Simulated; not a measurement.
Runs of the program on RaF2. Symmetry: Fm-3m, No. 225, cubic system. The conventional cell has a = 6.368 Å, b = 6.368 Å, c = 6.368 Å, α = 90.00°, β = 90.00°, γ = 90.00°. Ra (site symmetry m-3m) has 8 F at 2.76 Å as nearest neighbours. Around F (site symmetry -43m) lie 4 Ra at 2.76 Å.

```tsv
task	level	potentials or basis	spin	cell	k mesh	cutoff (eV)	gap on the mesh (eV)	pressure (GPa)	relaxed volume (Å³/atom)
relaxation of cell and atoms	PBEsol	all-electron LAPW, relativistic spinors	SOC, no magnetisation	relaxed	5 × 5 × 5	-	5.77	0.0	(c)
relaxation of cell and atoms	PBEsol	all-electron LAPW, scalar-relativistic	off	relaxed	5 × 5 × 5	-	(b)	0.0	21.12
band structure	PBEsol	all-electron LAPW, scalar-relativistic	off	as given	5 × 5 × 5	196	5.96	-1.0	-
band structure	PBEsol	all-electron LAPW, relativistic spinors	SOC, no magnetisation	as given	5 × 5 × 5	199	5.74	-1.1	-
single point	PBE	all-electron LAPW, scalar-relativistic	off	strain_shear_xy = 0	7 × 7 × 7	196	6.09	(a)	-
```

Alike in all rows: smearing fermi-dirac 0.05 eV; basis error allowed 0.002 eV/atom.

**Question.** Estimate the missing entries.

**Answer.** (a) 1.8; (b) 6.03; (c) 21.10.

Caveats: an odd mesh through Γ misses points on the zone boundary, where band edges often lie (some runs); spin-orbit coupling is left out, which moves the levels of the heavy elements (some runs).

A k mesh can miss the band edges, and rows without SOC leave out spin-orbit coupling on Ra.

Wall time of the runs with 3 atoms in the input: PBE single point, 3.1 s; PBEsol band structure, 4.2 s; PBEsol cell relaxation, 5.2 s; PBEsol band structure with spin-orbit coupling, 26 s; PBEsol cell relaxation with spin-orbit coupling, 29 s. They ran on 2 threads of Intel Xeon 6975P-C (Granite Rapids) or Intel Xeon Platinum 8488C (Sapphire Rapids). Each time covers all that its run computed. The hosts were shared with other jobs. The program was a development build.
